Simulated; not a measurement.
What each level of theory costs: C8H8, SMILES C=Cc1ccccc1, on Neoverse N1 cores, threads left to the program

All times were clocked for whole runs of the program, start-up included, one run at a time with no other job on the machine: an Arm Neoverse N1 node (56 of its 64 cores, memory capped at 64 GiB); an Intel Xeon 6975P-C node (Granite Rapids, 96 cores, 192 hardware threads, 360 GiB); a node with eight NVIDIA H100 80GB cards and 96 AMD EPYC 7R13 cores; a node with four NVIDIA GB300 Max-Q cards and 144 Grace (Neoverse V2) cores; a node with four NVIDIA GB200 cards and 144 Grace (Neoverse V2) cores. System services beside the runs took up to 4 cores. Precision is the program's default, which works at lower precision where that pays. The program fits or factors the two-electron integrals of a Gaussian basis by default.

The first rung is HF.

Commands are shown without the flags for output files and display.

- atoms: 16
- electrons: 56
- basis: def2-tzvp
- basis functions: 296

The input file:

```yaml
crystal:
  periodic: [false, false, false]
  atoms:
    - { symbol: C, position_ang: [-2.7600, -0.7500, -0.2900] }
    - { symbol: C, position_ang: [-1.9000, 0.2700, -0.1600] }
    - { symbol: C, position_ang: [-0.4400, 0.1700, -0.0300] }
    # ... 12 more atoms, left out here ...
    - { symbol: H, position_ang: [-0.2000, 2.3200, 0.1000] }
basis:
  gaussian: { orbitals: def2-tzvp }
hamiltonian: { xc: hf }
```

Command for every rung:

```bash
taskset -c 8-63 dft run input.yaml --backend cpu --max-ram 64GiB
```

Lines that stand in the other rungs' inputs in place of, or beside, those above:

```yaml
# PBE
hamiltonian: { xc: pbe }
# r2SCAN
hamiltonian: { xc: r2scan }
# PBE0
hamiltonian: { xc: pbe0 }
# wB97M-V
hamiltonian: { xc: { name: wB97M-V } }
# MP2
correlation: { method: mp2 }
# (no hamiltonian line)
# RPA on PBE0
hamiltonian: { xc: pbe0 }
correlation: { method: rpa }
# CCSD(T)
correlation: { method: ccsd_t }
# (no hamiltonian line)
```

| level | wall time | against HF | SCF iterations | threads | host memory (GiB) |
| --- | --- | --- | --- | --- | --- |
| PBE | 1.2 s | 0.93 | 22 | 56 | 0.65 |
| HF | 1.3 s | 1.0 | 15 | 56 | 1.4 |
| PBE0 | 1.4 s | 1.1 | 20 | 56 | 0.96 |
| r2SCAN | 2.1 s | 1.7 | 21 | 56 | 0.76 |
| MP2 | 2.3 s | 1.8 | 20 | 56 | 1.1 |
| RPA on PBE0 | 3.3 s | 2.6 | 22 | 56 | 1.3 |
| CCSD(T) | 71 s | 56 | 28 | 56 | 11 |

SCF iterations count the mean-field evaluations of all starts and steps, without the stability tests. Correlated methods freeze the cores.

The same inputs on other machines (Xeon 6975P-C cores, threads left to the program: dft run input.yaml --backend cpu; 1 × H100: dft run input.yaml --backend cuda --devices 1; 1 × GB300: dft run input.yaml --backend cuda --devices 1; 1 × GB200: dft run input.yaml --backend cuda --devices 1):

| level | Xeon 6975P-C cores | 1 × H100 | 1 × GB300 | 1 × GB200 |
| --- | --- | --- | --- | --- |
| CCSD(T) | 9.7 s | 3.9 s | 4.9 s | 4.3 s |
| HF | 0.79 s | 1.8 s | 2.5 s | 1.9 s |
| MP2 | 1.5 s | 2.1 s | 3.1 s | 2.5 s |
| PBE | 0.63 s | 1.9 s | 2.9 s | 2.6 s |
| PBE0 | 0.78 s | 2.0 s | 3.3 s | 2.5 s |
| RPA on PBE0 | 1.8 s | 2.7 s | 4.6 s | 3.3 s |
| r2SCAN | 0.85 s | 2.0 s | 3.9 s | 2.6 s |
| wB97M-V | 1.5 s | 2.6 s | 5.5 s | 3.2 s |

Task: How long does wB97M-V take on Neoverse N1 cores, threads left to the program?

Result: 3.2 s, 2.5 times the first rung; peak host memory 1.4 GiB.
